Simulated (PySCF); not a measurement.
**C₃H₁₀Si₂: NMR shifts at several levels of theory**

How much do the NMR shifts of C₃H₁₀Si₂ (`C[SiH2]/C=C/[SiH3]`) depend on the level of theory, and what does each level cost?

Computed with PySCF 2.14.0, with density-fitted response routines of our own, on a single molecule in the gas phase. Atoms are numbered from 0 throughout.

### 1 The starting structure

15 atoms, charge 0, multiplicity 1; geometry from: GFN2-xTB. The atoms were then displaced at random by about 0.01 Å, so the start is not that level's minimum.

Bonds of the start (Å): C0–Si1 1.87, Si1–C2 1.87, C2–C3 1.37, C3–Si4 1.84, C0–H5 1.11, C0–H6 1.09, C0–H7 1.09, Si1–H8 1.45, Si1–H9 1.48, C2–H10 1.09, C3–H11 1.09, Si4–H12 1.48, Si4–H13 1.45, Si4–H14 1.47.

### 2 Relaxing the molecule at PBE0-D3(BJ)/def2-SVP

The job: settings as JSON, then the geometry in Å.

```
{"job": {"xc": "PBE0", "basis": "def2-SVP", "d3": "d3bj", "grid": 1, "shake": 0.01, "kind": "geom"}, "charge": 0, "multiplicity": 1}
C     -2.519170     0.841330    -0.748670
Si    -1.640390    -0.445990     0.284850
C      0.155940     0.054890     0.436430
C      1.255630    -0.678740     0.074390
Si     3.025570    -0.182740     0.219310
H     -2.424130     1.864350    -0.329650
H     -3.594630     0.657000    -0.805610
H     -2.143490     0.902900    -1.775330
H     -1.737400    -1.751140    -0.338930
H     -2.236500    -0.504110     1.639070
H      0.367380     1.031870     0.882210
H      1.030380    -1.658280    -0.342020
H      3.091370     1.151670     0.853360
H      3.617210    -0.122070    -1.098070
H      3.736880    -1.178320     1.041420
```

On the command line:

```bash
$ OMP_NUM_THREADS=1 python probes_run.py task.json out
```

The driver reads the jobs from task.json and runs them one after another.

Standard output:

```text
step   0  E = -698.63752743  max force = 0.037105
step   1  E = -698.64179176  max force = 0.005958
step   2  E = -698.64216131  max force = 0.002794
step   3  E = -698.64230064  max force = 0.002008
step   4  E = -698.64234067  max force = 0.000347
step   5  E = -698.64235139  max force = 0.000255
optimisation converged
```

It took 31 s on 1 thread of Arm Neoverse V2, shared host; peak memory 0.53 GiB.

Step by step:

```csv
step,energy from step 0 (eV),largest force component (eV/Å)
0,0.0000,1.9080
1,-0.1160,0.3064
2,-0.1261,0.1437
3,-0.1299,0.1033
4,-0.1310,0.0178
5,-0.1313,0.0131
```

Close pairs (by a distance rule), those that changed most:

```csv
bond,before (Å),after (Å),change (Å)
Si4–H13,1.445,1.497,+0.051
Si1–H8,1.450,1.497,+0.047
C3–Si4,1.844,1.873,+0.030
C2–C3,1.371,1.345,-0.025
Si4–H14,1.474,1.497,+0.023
Si1–H9,1.481,1.498,+0.018
Si4–H12,1.479,1.494,+0.016
C3–H11,1.088,1.101,+0.013
```

The final coordinates are the input of the step that follows.

```csv
at the end point,value
point group (found at 0.08 Å tolerance),C1
"rotational constants (GHz, main isotopes)","9.935, 0.996, 0.959"
dipole moment (D),0.86
```

### 3 Shielding tensors: PBE0/pcSseg-1

The job: settings as JSON, then the geometry in Å.

```
{"job": {"kind": "nmr", "xc": "PBE0", "basis": "pcSseg-1", "pop": false}, "charge": 0, "multiplicity": 1}
C     -2.588417     0.875219    -0.520699
Si    -1.598193    -0.391894     0.454315
C      0.223303     0.060213     0.490388
C      1.192908    -0.671112    -0.088608
Si     3.009945    -0.215262    -0.069662
H     -2.479511     1.878238    -0.080378
H     -3.659265     0.620049    -0.523754
H     -2.240363     0.919420    -1.563876
H     -1.721954    -1.749192    -0.165332
H     -2.123190    -0.454953     1.856212
H      0.512068     0.989458     1.005879
H      0.905344    -1.600660    -0.602845
H      3.174265     1.111974     0.597188
H      3.553776    -0.142162    -1.462142
H      3.809264    -1.240849     0.671450
```

Method: GIAO PBE0/pcSseg-1 NMR shielding, non-relativistic, gas phase.

Standard output:

```text
coarse grid: 12712 points
cycle   1  E = -698.7954087779  dE = -6.022e-03  |g| = 3.871e-01  |ddm| = 3.302e+00
cycle   2  E = -698.7855802480  dE =  9.829e-03  |g| = 4.269e-01  |ddm| = 6.833e-01
cycle   3  E = -698.8343616757  dE = -4.878e-02  |g| = 2.727e-02  |ddm| = 3.984e-01
cycle   4  E = -698.8344974119  dE = -1.357e-04  |g| = 1.914e-02  |ddm| = 4.581e-02
cycle   5  E = -698.8345848636  dE = -8.745e-05  |g| = 6.623e-03  |ddm| = 2.007e-02
cycle   6  E = -698.8345961651  dE = -1.130e-05  |g| = 9.949e-04  |ddm| = 5.892e-03
cycle   7  E = -698.8345964229  dE = -2.578e-07  |g| = 2.949e-04  |ddm| = 1.160e-03
final grid: 111200 points
cycle   8  E = -698.8638923469  dE = -1.489e-05  |g| = 6.174e-03  |ddm| = 1.632e-02
cycle   9  E = -698.8638883270  dE =  4.020e-06  |g| = 7.250e-03  |ddm| = 1.169e-02
cycle  10  E = -698.8639025381  dE = -1.421e-05  |g| = 2.868e-04  |ddm| = 6.366e-03
cycle  11  E = -698.8639025443  dE = -6.123e-09  |g| = 1.957e-04  |ddm| = 3.880e-04
cycle  12  E = -698.8639025541  dE = -9.863e-09  |g| = 4.198e-05  |ddm| = 1.794e-04
cycle  13  E = -698.8639025545  dE = -4.180e-10  |g| = 9.831e-06  |ddm| = 4.450e-05
converged SCF energy = -698.8639025545

GIAO shielding tensors (ppm)
atom      isotropic    diamagn.    paramagn.     s11        s22        s33       span
  0 C      189.820     253.689     -63.869    186.667    187.226    195.567      8.900
  1 Si     386.160     881.410    -495.250    344.216    395.462    418.804     74.588
  2 C       22.103     261.416    -239.313   -111.013     13.805    163.516    274.529
  3 C       30.847     259.055    -228.208    -94.619     19.817    167.343    261.962
  4 Si     416.976     879.316    -462.341    365.231    418.454    467.242    102.011
  5 H       30.956      30.471       0.485     26.669     28.536     37.663     10.994
  6 H       31.066      27.637       3.429     26.804     27.657     38.737     11.933
  7 H       31.049      31.348      -0.299     26.804     28.863     37.479     10.675
  8 H       27.076      30.086      -3.010     24.022     26.106     31.099      7.077
  9 H       26.812      29.151      -2.339     24.029     25.120     31.288      7.259
 10 H       24.092      34.052      -9.960     19.720     24.100     28.456      8.736
 11 H       24.284      33.175      -8.891     20.734     23.779     28.340      7.606
 12 H       27.256      28.532      -1.276     24.394     26.444     30.932      6.538
 13 H       26.991      27.915      -0.924     24.226     25.232     31.516      7.291
 14 H       26.977      27.509      -0.532     24.233     25.106     31.592      7.359
```

Run time: 9.8 s. Hardware: 1 thread of Arm Neoverse V2, shared host; peak memory 0.86 GiB.

Shifts follow as δ = σ(reference) − σ, with reference shieldings (ppm) from runs at the same level and on the same kind of geometry: ¹H TMS 31.27, ¹³C TMS 184.4, ²⁹Si TMS 352.0. The references are single molecules in the gas phase. Atoms listed in one row are averaged.

```csv
atoms,environment,σ (ppm),δ (ppm),δ scaled to CDCl3
C2,alkene CH,22.1,162.3,157.1
C3,alkene CH,30.8,153.6,148.6
C0,methyl carbon bonded to Si,189.8,-5.4,-5.8
H10,hydrogen on an alkene CH,24.09,7.17,7.02
H11,hydrogen on an alkene CH,24.28,6.98,6.83
"H8, H9",hydrogen on a silicon bonded to 2 C,26.94,4.32,–
"H12, H13, H14",hydrogen on a silicon bonded to C,27.07,4.19,–
"H5, H6, H7",hydrogen on a methyl carbon bonded to Si,31.02,0.24,0.45
Si1,"silicon bonded to 2 C, 2 H",386.2,-34.2,–
Si4,"silicon bonded to C, 3 H",417.0,-65.0,–
```

The scaled column applies a straight-line fit of computed shieldings to shifts measured in CDCl3 (root-mean-square error 0.21 ppm for H, 2.0 ppm for C).

### 4 Shielding tensors: mPW1PW91/pcSseg-1

The job, as its differences from that of step 3:

```diff
@@ -1,2 +1,2 @@
-{"job": {"kind": "nmr", "xc": "PBE0", "basis": "pcSseg-1", "pop": false}, "charge": 0, "multiplicity": 1}
+{"job": {"kind": "nmr", "xc": "mPW1PW91", "basis": "pcSseg-1", "pop": false}, "charge": 0, "multiplicity": 1}
 C     -2.588417     0.875219    -0.520699
```

With the program's defaults for keys left out, this is: GIAO mPW1PW91/pcSseg-1 NMR shielding, non-relativistic, gas phase.

Standard output:

```text
coarse grid: 12712 points
cycle   1  E = -699.1902674980  dE = -8.112e-03  |g| = 3.883e-01  |ddm| = 3.305e+00
cycle   2  E = -699.1809603492  dE =  9.307e-03  |g| = 4.265e-01  |ddm| = 6.865e-01
cycle   3  E = -699.2297800213  dE = -4.882e-02  |g| = 2.666e-02  |ddm| = 3.978e-01
cycle   4  E = -699.2299072521  dE = -1.272e-04  |g| = 1.945e-02  |ddm| = 4.624e-02
cycle   5  E = -699.2299988674  dE = -9.162e-05  |g| = 6.450e-03  |ddm| = 2.021e-02
cycle   6  E = -699.2300096922  dE = -1.082e-05  |g| = 9.786e-04  |ddm| = 5.836e-03
cycle   7  E = -699.2300099394  dE = -2.472e-07  |g| = 3.060e-04  |ddm| = 1.163e-03
final grid: 111200 points
cycle   8  E = -699.2583699539  dE = -1.609e-05  |g| = 4.204e-03  |ddm| = 1.602e-02
cycle   9  E = -699.2583681359  dE =  1.818e-06  |g| = 4.977e-03  |ddm| = 8.020e-03
cycle  10  E = -699.2583747903  dE = -6.654e-06  |g| = 1.737e-04  |ddm| = 4.273e-03
cycle  11  E = -699.2583747891  dE =  1.171e-09  |g| = 1.859e-04  |ddm| = 3.110e-04
cycle  12  E = -699.2583747982  dE = -9.099e-09  |g| = 2.641e-05  |ddm| = 1.601e-04
cycle  13  E = -699.2583747984  dE = -1.833e-10  |g| = 7.007e-06  |ddm| = 3.310e-05
converged SCF energy = -699.2583747984

GIAO shielding tensors (ppm)
atom      isotropic    diamagn.    paramagn.     s11        s22        s33       span
  0 C      188.781     253.727     -64.946    185.738    186.177    194.427      8.688
  1 Si     384.650     881.474    -496.825    343.405    393.968    416.575     73.171
  2 C       21.495     261.598    -240.103   -112.042     13.355    163.171    275.213
  3 C       30.093     259.213    -229.120    -95.948     19.372    166.855    262.803
  4 Si     414.849     879.326    -464.477    364.107    416.451    463.990     99.883
  5 H       31.008      30.545       0.463     26.759     28.611     37.653     10.894
  6 H       31.115      27.657       3.458     26.898     27.731     38.716     11.818
  7 H       31.099      31.439      -0.340     26.893     28.937     37.467     10.574
  8 H       27.161      30.178      -3.017     24.104     26.196     31.182      7.079
  9 H       26.906      29.224      -2.319     24.126     25.210     31.381      7.255
 10 H       24.178      34.155      -9.976     19.822     24.182     28.530      8.708
 11 H       24.364      33.266      -8.902     20.809     23.870     28.414      7.605
 12 H       27.338      28.615      -1.277     24.470     26.535     31.011      6.541
 13 H       27.080      27.982      -0.902     24.324     25.323     31.594      7.271
 14 H       27.065      27.565      -0.500     24.331     25.196     31.669      7.338
```

Wall time 10 s (1 thread of Arm Neoverse V2, shared host); peak memory 0.85 GiB.

In short: δ C2 162.0, C3 153.5, C0 -5.2, Si1 -33.8, H10 7.14, H11 6.95 ppm.

### 5 NMR shieldings: WP04/pcSseg-1

The job, as its differences from that of step 4:

```diff
@@ -1,2 +1,2 @@
-{"job": {"kind": "nmr", "xc": "mPW1PW91", "basis": "pcSseg-1", "pop": false}, "charge": 0, "multiplicity": 1}
+{"job": {"kind": "nmr", "xc": "WP04", "basis": "pcSseg-1", "pop": false}, "charge": 0, "multiplicity": 1}
 C     -2.588417     0.875219    -0.520699
```

With the program's defaults for keys left out, this is: GIAO WP04/pcSseg-1 NMR shielding, non-relativistic, gas phase.

Standard output:

```text
coarse grid: 12712 points
cycle   1  E = -708.9047638183  dE = -6.535e-02  |g| = 6.388e-01  |ddm| = 3.404e+00
cycle   2  E = -708.8350153483  dE =  6.975e-02  |g| = 7.842e-01  |ddm| = 1.187e+00
cycle   3  E = -709.0081187323  dE = -1.731e-01  |g| = 6.118e-02  |ddm| = 7.738e-01
cycle   4  E = -709.0088548930  dE = -7.362e-04  |g| = 3.474e-02  |ddm| = 9.076e-02
cycle   5  E = -709.0091297243  dE = -2.748e-04  |g| = 1.480e-02  |ddm| = 3.682e-02
cycle   6  E = -709.0091835339  dE = -5.381e-05  |g| = 3.970e-03  |ddm| = 1.259e-02
cycle   7  E = -709.0091876618  dE = -4.128e-06  |g| = 6.238e-04  |ddm| = 3.595e-03
final grid: 111200 points
cycle   8  E = -709.0485140794  dE = -2.056e-05  |g| = 6.492e-03  |ddm| = 1.888e-02
cycle   9  E = -709.0485057617  dE =  8.318e-06  |g| = 8.445e-03  |ddm| = 1.286e-02
cycle  10  E = -709.0485251001  dE = -1.934e-05  |g| = 7.355e-04  |ddm| = 7.456e-03
cycle  11  E = -709.0485251797  dE = -7.955e-08  |g| = 4.359e-04  |ddm| = 8.574e-04
cycle  12  E = -709.0485252299  dE = -5.023e-08  |g| = 5.536e-05  |ddm| = 3.523e-04
cycle  13  E = -709.0485252306  dE = -7.306e-10  |g| = 9.131e-06  |ddm| = 6.793e-05
converged SCF energy = -709.0485252306

GIAO shielding tensors (ppm)
atom      isotropic    diamagn.    paramagn.     s11        s22        s33       span
  0 C      176.215     254.056     -77.841    173.538    174.607    180.499      6.961
  1 Si     373.105     883.627    -510.522    337.022    381.422    400.873     63.851
  2 C       13.680     262.968    -249.288   -120.290      7.768    153.561    273.852
  3 C       21.111     260.287    -239.176   -106.248     13.433    156.149    262.398
  4 Si     400.103     880.967    -480.864    357.034    401.657    441.618     84.584
  5 H       31.275      31.202       0.074     27.435     29.098     37.293      9.857
  6 H       31.347      27.386       3.960     27.600     28.240     38.200     10.601
  7 H       31.353      32.407      -1.054     27.572     29.386     37.100      9.528
  8 H       28.025      31.343      -3.319     25.066     27.054     31.954      6.888
  9 H       27.804      30.102      -2.298     25.154     26.103     32.154      7.000
 10 H       24.888      35.209     -10.321     20.652     24.909     29.104      8.452
 11 H       25.040      34.174      -9.134     21.460     24.671     28.990      7.531
 12 H       28.171      29.704      -1.534     25.384     27.385     31.744      6.360
 13 H       27.948      28.869      -0.921     25.347     26.227     32.270      6.923
 14 H       27.930      28.241      -0.311     25.356     26.100     32.334      6.978
```

Wall time 9.8 s (1 thread of Arm Neoverse V2, shared host); peak memory 0.85 GiB.

In short: δ C2 158.8, C3 151.3, C0 -3.8, Si1 -34.4, H10 6.68, H11 6.52 ppm.

### 6 Nuclear shieldings: B97-2/pcSseg-1

The job, as its differences from that of step 5:

```diff
@@ -1,2 +1,2 @@
-{"job": {"kind": "nmr", "xc": "WP04", "basis": "pcSseg-1", "pop": false}, "charge": 0, "multiplicity": 1}
+{"job": {"kind": "nmr", "xc": "B97-2", "basis": "pcSseg-1", "pop": false}, "charge": 0, "multiplicity": 1}
 C     -2.588417     0.875219    -0.520699
```

Level: GIAO B97-2/pcSseg-1 NMR shielding, non-relativistic, gas phase.

Standard output:

```text
coarse grid: 12712 points
cycle   1  E = -699.1857942261  dE = -2.398e-02  |g| = 3.903e-01  |ddm| = 3.316e+00
cycle   2  E = -699.1729774871  dE =  1.282e-02  |g| = 4.440e-01  |ddm| = 7.202e-01
cycle   3  E = -699.2267947371  dE = -5.382e-02  |g| = 2.684e-02  |ddm| = 4.242e-01
cycle   4  E = -699.2269185293  dE = -1.238e-04  |g| = 2.123e-02  |ddm| = 5.045e-02
cycle   5  E = -699.2270323615  dE = -1.138e-04  |g| = 6.505e-03  |ddm| = 2.186e-02
cycle   6  E = -699.2270437668  dE = -1.141e-05  |g| = 1.178e-03  |ddm| = 6.322e-03
cycle   7  E = -699.2270441283  dE = -3.615e-07  |g| = 3.459e-04  |ddm| = 1.370e-03
final grid: 111200 points
cycle   8  E = -699.2474885470  dE = -3.324e-05  |g| = 3.383e-03  |ddm| = 1.802e-02
cycle   9  E = -699.2474890290  dE = -4.819e-07  |g| = 1.304e-03  |ddm| = 2.250e-03
cycle  10  E = -699.2474891457  dE = -1.168e-07  |g| = 6.011e-04  |ddm| = 1.199e-03
cycle  11  E = -699.2474892410  dE = -9.527e-08  |g| = 1.217e-04  |ddm| = 5.655e-04
cycle  12  E = -699.2474892439  dE = -2.965e-09  |g| = 6.130e-05  |ddm| = 1.355e-04
cycle  13  E = -699.2474892449  dE = -9.853e-10  |g| = 4.496e-06  |ddm| = 4.937e-05
converged SCF energy = -699.2474892449

GIAO shielding tensors (ppm)
atom      isotropic    diamagn.    paramagn.     s11        s22        s33       span
  0 C      188.613     253.446     -64.832    185.704    186.141    193.996      8.292
  1 Si     391.060     881.643    -490.583    350.516    400.254    422.409     71.894
  2 C       25.770     261.397    -235.627   -104.350     18.532    163.127    267.477
  3 C       34.190     258.945    -224.755    -88.450     24.349    166.671    255.121
  4 Si     420.927     879.461    -458.533    371.128    422.745    468.909     97.781
  5 H       31.065      30.617       0.448     26.872     28.693     37.629     10.757
  6 H       31.162      27.666       3.496     27.001     27.817     38.670     11.669
  7 H       31.156      31.531      -0.375     27.008     29.015     37.444     10.435
  8 H       27.284      30.361      -3.077     24.258     26.323     31.272      7.014
  9 H       27.021      29.370      -2.349     24.267     25.338     31.457      7.190
 10 H       24.296      34.268      -9.972     20.045     24.306     28.537      8.492
 11 H       24.482      33.362      -8.880     21.029     23.994     28.423      7.394
 12 H       27.456      28.805      -1.349     24.620     26.652     31.095      6.475
 13 H       27.189      28.144      -0.955     24.456     25.445     31.667      7.212
 14 H       27.173      27.704      -0.531     24.462     25.319     31.739      7.278
```

Run time: 9.7 s. Hardware: 1 thread of Arm Neoverse V2, shared host; peak memory 0.79 GiB.

In short: δ C2 157.9, C3 149.5, C0 -4.9, Si1 -33.7, H10 7.08, H11 6.89 ppm.

### 7 Shielding tensors: BHandHLYP/pcSseg-1

The job, as its differences from that of step 6:

```diff
@@ -1,2 +1,2 @@
-{"job": {"kind": "nmr", "xc": "B97-2", "basis": "pcSseg-1", "pop": false}, "charge": 0, "multiplicity": 1}
+{"job": {"kind": "nmr", "xc": "BHandHLYP", "basis": "pcSseg-1", "pop": false}, "charge": 0, "multiplicity": 1}
 C     -2.588417     0.875219    -0.520699
```

Level: GIAO BHandHLYP/pcSseg-1 NMR shielding, non-relativistic, gas phase.

Standard output:

```text
coarse grid: 12712 points
cycle   1  E = -699.1284447505  dE =  3.841e-02  |g| = 3.128e-01  |ddm| = 3.248e+00
cycle   2  E = -699.1467560762  dE = -1.831e-02  |g| = 2.097e-01  |ddm| = 4.576e-01
cycle   3  E = -699.1579378738  dE = -1.118e-02  |g| = 3.756e-02  |ddm| = 2.017e-01
cycle   4  E = -699.1583534250  dE = -4.156e-04  |g| = 1.003e-02  |ddm| = 4.927e-02
cycle   5  E = -699.1583748490  dE = -2.142e-05  |g| = 3.443e-03  |ddm| = 1.123e-02
cycle   6  E = -699.1583779163  dE = -3.067e-06  |g| = 6.619e-04  |ddm| = 3.278e-03
final grid: 111200 points
cycle   7  E = -699.1807985248  dE = -7.217e-06  |g| = 2.510e-03  |ddm| = 7.571e-03
cycle   8  E = -699.1807989257  dE = -4.008e-07  |g| = 2.201e-03  |ddm| = 4.101e-03
cycle   9  E = -699.1808001915  dE = -1.266e-06  |g| = 2.200e-04  |ddm| = 1.824e-03
cycle  10  E = -699.1808002009  dE = -9.456e-09  |g| = 9.429e-05  |ddm| = 2.388e-04
cycle  11  E = -699.1808002033  dE = -2.321e-09  |g| = 2.540e-05  |ddm| = 9.930e-05
cycle  12  E = -699.1808002034  dE = -1.563e-10  |g| = 1.941e-06  |ddm| = 2.584e-05
converged SCF energy = -699.1808002034

GIAO shielding tensors (ppm)
atom      isotropic    diamagn.    paramagn.     s11        s22        s33       span
  0 C      188.773     253.032     -64.259    185.486    186.438    194.396      8.910
  1 Si     392.011     879.848    -487.837    352.118    400.891    423.026     70.908
  2 C       20.331     261.852    -241.521   -121.719     17.241    165.470    287.190
  3 C       28.667     259.479    -230.812   -106.326     23.393    168.935    275.262
  4 Si     422.001     877.726    -455.724    372.823    423.859    469.322     96.500
  5 H       31.143      30.681       0.462     26.889     28.729     37.812     10.923
  6 H       31.240      27.736       3.504     27.030     27.816     38.876     11.846
  7 H       31.243      31.598      -0.355     27.036     29.051     37.641     10.605
  8 H       27.411      30.327      -2.916     24.311     26.460     31.462      7.152
  9 H       27.218      29.366      -2.147     24.391     25.493     31.771      7.379
 10 H       24.419      34.323      -9.904     20.117     24.337     28.802      8.685
 11 H       24.599      33.444      -8.844     21.032     24.046     28.720      7.688
 12 H       27.556      28.760      -1.204     24.628     26.780     31.260      6.632
 13 H       27.365      28.145      -0.780     24.596     25.563     31.935      7.339
 14 H       27.352      27.720      -0.368     24.603     25.439     32.013      7.410
```

Wall time 9.5 s (1 thread of Arm Neoverse V2, shared host); peak memory 0.85 GiB.

This run: δ C2 163.6, C3 155.3, C0 -4.8, Si1 -33.6, H10 7.02, H11 6.84 ppm.

[end of part 1 of 2]
